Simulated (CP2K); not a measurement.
# SiHClF2 (SMILES F[SiH](F)Cl) at revPBE-D3(BJ)/TZV2P-MOLOPT-PBE-GTH (core potential)

Aim: the vertical singlet–triplet gap of SiHClF2 at revPBE-D3(BJ)/TZV2P-MOLOPT-PBE-GTH (core potential), from 2 runs. 

Program for the calculation: CP2K 2026.2.

1 further run of the same task is left out (set aside as unsound or not needed).

## Step 1: The molecule

SiHClF2: 5 atoms, total charge 0, spin state singlet. SMILES: `F[SiH](F)Cl`. The coordinates come from a PBE0-D4/def2-TZVP relaxation.

Bond lengths: F1–Si2 1.577 Å, Si2–F3 1.577 Å, Si2–Cl4 2.018 Å, Si2–H5 1.465 Å. Angles: F1–Si2–F3 107.6°, F1–Si2–Cl4 109.0°, F3–Si2–Cl4 109.0°, F1–Si2–H5 109.8°, F3–Si2–H5 109.8°, Cl4–Si2–H5 111.5°.

## Step 2: The energy at revPBE-D3(BJ)/TZV2P-MOLOPT-PBE-GTH (core potential)

Contents of mol.inp:

```
&FORCE_EVAL
    METHOD QUICKSTEP
    &DFT
        BASIS_SET_FILE_NAME BASIS_MOLOPT_UZH
        POTENTIAL_FILE_NAME POTENTIAL_UZH
        CHARGE 0
        MULTIPLICITY 1
        &QS
            METHOD GPW
            EPS_DEFAULT 1.0E-10
        &END QS
        &MGRID
            CUTOFF 400
            REL_CUTOFF 50
            NGRIDS 4
        &END MGRID
        &POISSON
            PERIODIC NONE
            POISSON_SOLVER MULTIPOLE
        &END POISSON
        &SCF
            SCF_GUESS ATOMIC
            EPS_SCF 1.0E-06
            MAX_SCF 100
            ADDED_MOS 3
            &DIAGONALIZATION
                ALGORITHM STANDARD
            &END DIAGONALIZATION
            &MIXING
                METHOD BROYDEN_MIXING
                ALPHA 0.3
                NBUFFER 8
            &END MIXING
        &END SCF
        &XC
            &XC_FUNCTIONAL
                &PBE
                    PARAMETRIZATION REVPBE
                &END PBE
            &END XC_FUNCTIONAL
            &VDW_POTENTIAL
                POTENTIAL_TYPE PAIR_POTENTIAL
                &PAIR_POTENTIAL
                    TYPE DFTD3(BJ)
                    PARAMETER_FILE_NAME dftd3.dat
                    REFERENCE_FUNCTIONAL revPBE
                    R_CUTOFF 15
                &END PAIR_POTENTIAL
            &END VDW_POTENTIAL
        &END XC
        &PRINT
            &MOMENTS
                PERIODIC F
                REFERENCE COM
                MAX_MOMENT 1
            &END MOMENTS
            &MO ON
                ENERGIES T
                OCCUPATION_NUMBERS T
                NDIGITS 6
                &EACH
                    QS_SCF 0
                &END EACH
                ADD_LAST NUMERIC
            &END MO
            &HIRSHFELD OFF
            &END HIRSHFELD
        &END PRINT
    &END DFT
    &SUBSYS
        &CELL
            ABC [angstrom] 9.6 9.2 9.8
            PERIODIC NONE
        &END CELL
        &COORD
            F      4.296850     3.523200     6.310800
            Si     4.732350     4.144400     4.928500
            F      4.602950     5.711400     5.047200
            Cl     3.478950     3.488600     3.489200
            H      6.121050     3.781600     4.636500
        &END COORD
        &KIND F
            BASIS_SET TZV2P-MOLOPT-PBE-GTH-q7
            POTENTIAL GTH-PBE-q7
        &END KIND
        &KIND Si
            BASIS_SET TZV2P-MOLOPT-PBE-GTH-q4
            POTENTIAL GTH-PBE-q4
        &END KIND
        &KIND Cl
            BASIS_SET TZV2P-MOLOPT-PBE-GTH-q7
            POTENTIAL GTH-PBE-q7
        &END KIND
        &KIND H
            BASIS_SET TZV2P-MOLOPT-PBE-GTH-q1
            POTENTIAL GTH-PBE-q1
        &END KIND
    &END SUBSYS
&END FORCE_EVAL

&GLOBAL
    PROJECT mol
    RUN_TYPE ENERGY
    PRINT_LEVEL MEDIUM
&END GLOBAL
```

Command:

```sh
$ OMP_NUM_THREADS=1 cp2k.psmp -i mol.inp > mol.out 2>&1
```

The program printed:

```text
CP2K| version string:                                       CP2K version 2026.2
[...]
 GLOBAL| Method name                                                        CP2K
[...]
 GLOBAL| Run type                                                         ENERGY
[...]
 DFT| Spin restricted Kohn-Sham (RKS) calculation                            RKS
 DFT| Multiplicity                                                             1
[...]
 DFT| Charge                                                                   0
[...]
 FUNCTIONAL| PBE:
[...]
 QS| Method:                                                                 GPW
[...]
 QS| Density cutoff [a.u.]:                                                200.0
[...]
 QS| Relative density cutoff [a.u.]:                                        25.0
[...]
                             - Atoms:                                          5
[...]
                             - Spherical basis functions:                    130
[...]
 Number of electrons:                                                         26
[...]
     1 NoMix/Diag. 0.30E+00    1.0     0.77272481       -68.0807608388 -6.81E+01
[...]
    19 Broy./Diag. 0.30E+00    1.1     0.00000093       -68.2396733470  4.47E-07
  *** SCF run converged in    19 steps ***
[...]
  Overlap energy of the core charge distribution:               0.00000003848383
  Self energy of the core charge distribution:               -174.07293541683777
  Core Hamiltonian energy:                                     46.95091338619868
  Hartree energy:                                              72.87993863741680
  Exchange-correlation energy:                                -13.98939123638417
  Dispersion energy:                                           -0.00819875587062
  Total energy:                                               -68.23967334699327
[...]
                     Mulliken Population Analysis
 #  Atom  Element  Kind  Atomic population                           Net charge
       1     F        1          7.322155                             -0.322155
       2     Si       2          3.049161                              0.950839
       3     F        1          7.321840                             -0.321840
       4     Cl       3          7.246699                             -0.246699
       5     H        4          1.060144                             -0.060144
 # Total charge                             26.000000                 -0.000000
[...]
  Dipole moment [Debye]
    X=  0.8990991E+00 Y= -0.4294334E+00 Z= -0.5326576E+00  Total=      1.1298302
 ENERGY| Total FORCE_EVAL ( QS ) energy [hartree]            -68.239673346993271
[...]
```

It took 24 s on 1 thread of Arm Neoverse V2, shared host; peak memory 1.3 GiB.

## Step 3: The triplet, same level

Contents of gas.inp:

```
&GLOBAL
  PROJECT_NAME gas
  RUN_TYPE ENERGY
  PRINT_LEVEL MEDIUM
&END GLOBAL
&FORCE_EVAL
  METHOD QUICKSTEP
  &DFT
    BASIS_SET_FILE_NAME BASIS_MOLOPT_UZH
    POTENTIAL_FILE_NAME POTENTIAL_UZH
    MULTIPLICITY 3
    UNRESTRICTED_KOHN_SHAM T
    &QS
      METHOD GPW
      EPS_DEFAULT 1.0E-10
    &END QS
    &MGRID
      CUTOFF 400
      REL_CUTOFF 50
      NGRIDS 4
    &END MGRID
    &POISSON
      PERIODIC NONE
      POISSON_SOLVER MULTIPOLE
    &END POISSON
    &SCF
      SCF_GUESS ATOMIC
      EPS_SCF 1.0E-05
      MAX_SCF 40
      &OT
        MINIMIZER DIIS
        PRECONDITIONER FULL_ALL
      &END OT
      &OUTER_SCF
        EPS_SCF 1.0E-05
        MAX_SCF 2
      &END OUTER_SCF
    &END SCF
    &XC
      &XC_FUNCTIONAL
        &PBE
          PARAMETRIZATION REVPBE
        &END PBE
      &END XC_FUNCTIONAL
      &VDW_POTENTIAL
        POTENTIAL_TYPE PAIR_POTENTIAL
        &PAIR_POTENTIAL
          TYPE DFTD3(BJ)
          PARAMETER_FILE_NAME dftd3.dat
          REFERENCE_FUNCTIONAL revPBE
          R_CUTOFF 15
        &END PAIR_POTENTIAL
      &END VDW_POTENTIAL
    &END XC
    &PRINT
      &MOMENTS
        PERIODIC F
        REFERENCE COM
        MAX_MOMENT 1
      &END MOMENTS
      &MO_CUBES
        NLUMO 2
        NHOMO -1
        WRITE_CUBE F
      &END MO_CUBES
      &HIRSHFELD OFF
      &END HIRSHFELD
    &END PRINT
  &END DFT
  &SUBSYS
    &CELL
      ABC 9.6 9.2 9.8
      PERIODIC NONE
    &END CELL
    &COORD
      F     -0.339600    -0.621400     1.420100
      Si     0.095900    -0.000200     0.037800
      F     -0.033500     1.566800     0.156500
      Cl    -1.157500    -0.656000    -1.401500
      H      1.484600    -0.363000    -0.254200
    &END COORD
    &TOPOLOGY
      &CENTER_COORDINATES
      &END CENTER_COORDINATES
    &END TOPOLOGY
    &KIND F
      BASIS_SET TZV2P-MOLOPT-PBE-GTH-q7
      POTENTIAL GTH-PBE-q7
    &END KIND
    &KIND Si
      BASIS_SET TZV2P-MOLOPT-PBE-GTH-q4
      POTENTIAL GTH-PBE-q4
    &END KIND
    &KIND Cl
      BASIS_SET TZV2P-MOLOPT-PBE-GTH-q7
      POTENTIAL GTH-PBE-q7
    &END KIND
    &KIND H
      BASIS_SET TZV2P-MOLOPT-PBE-GTH-q1
      POTENTIAL GTH-PBE-q1
    &END KIND
  &END SUBSYS
&END FORCE_EVAL
```

Command:

```sh
$ OMP_NUM_THREADS=1 cp2k.psmp gas.inp > gas.out
```

The program printed:

```text
CP2K| version string:                                       CP2K version 2026.2
[...]
 GLOBAL| Method name                                                        CP2K
[...]
 GLOBAL| Run type                                                         ENERGY
[...]
 DFT| Spin unrestricted (spin-polarized) Kohn-Sham calculation               UKS
 DFT| Multiplicity                                                             3
[...]
 DFT| Charge                                                                   0
[...]
 FUNCTIONAL| PBE:
[...]
 QS| Method:                                                                 GPW
[...]
 QS| Density cutoff [a.u.]:                                                200.0
[...]
 QS| Relative density cutoff [a.u.]:                                        25.0
[...]
                             - Atoms:                                          5
[...]
                             - Spherical basis functions:                    130
[...]
 Number of electrons:                                                         14
[...]
     1 OT DIIS     0.15E+00    1.5     0.06205265       -66.2230168559 -6.62E+01
[...]
    23 OT DIIS     0.15E+00    1.6     0.00000546       -67.9422072267 -2.94E-08
  *** SCF run converged in    23 steps ***
[...]
  Overlap energy of the core charge distribution:               0.00000003848383
  Self energy of the core charge distribution:               -174.07293541683777
  Core Hamiltonian energy:                                     47.19833658108607
  Hartree energy:                                              72.88482970860852
  Exchange-correlation energy:                                -13.94423938218209
  Dispersion energy:                                           -0.00819875587062
  Total energy:                                               -67.94220722671207
[...]
                     Mulliken Population Analysis
 #  Atom  Element  Kind  Atomic population (alpha,beta) Net charge  Spin moment
       1     F        1         3.664340     3.640070    -0.304410     0.024270
       2     Si       2         2.242291     1.288340     0.469370     0.953951
       3     F        1         3.663650     3.639758    -0.303408     0.023893
       4     Cl       3         3.755747     3.108834     0.135419     0.646913
       5     H        4         0.673972     0.322999     0.003029     0.350973
 # Total charge and spin       14.000000    12.000000     0.000000     2.000000
[...]
  Dipole moment [Debye]
    X= -0.1270858E+00 Y= -0.5324213E+00 Z= -0.9197084E+00  Total=      1.0702742
[...]
 WARNING : did not converge in ot_eigensolver
 number of iterations          299  exceeded maximum
 current gradient / target gradient   1.2161858942536938E-005  /    1.0000000000000001E-005
[...]
 WARNING : did not converge in ot_eigensolver
 number of iterations          299  exceeded maximum
 current gradient / target gradient   6.4540171519579786E-004  /    1.0000000000000001E-005
[...]
 HOMO - LUMO gap [eV] :    0.427007
 ENERGY| Total FORCE_EVAL ( QS ) energy [hartree]            -67.942207226712071
[...]
```

It took 1.8 min on 1 thread of Arm Neoverse V2, shared host; peak memory 0.93 GiB.

## Step 4: Results

At revPBE-D3(BJ)/TZV2P-MOLOPT-PBE-GTH (core potential):

| quantity | value |
| --- | --- |
| singlet: total energy | -68.23967 Eh |
| singlet: dipole moment | 1.13 D |
| singlet: HOMO energy | -8.53 eV |
| singlet: LUMO energy | -0.30 eV |
| singlet: HOMO–LUMO gap | 8.23 eV |
| singlet: dispersion energy | -21.53 kJ/mol |
| triplet: total energy | -67.94221 Eh |
| triplet: dipole moment | 1.07 D |
| triplet: HOMO energy (highest over α and β) | -1.06 eV |
| triplet: dispersion energy | -21.53 kJ/mol |
| triplet: ⟨S²⟩ | 2.003 |
| vertical energy of the triplet above the singlet | 8.094 eV |

At this shape the triplet lies 8.09 eV (781 kJ/mol) above the singlet.
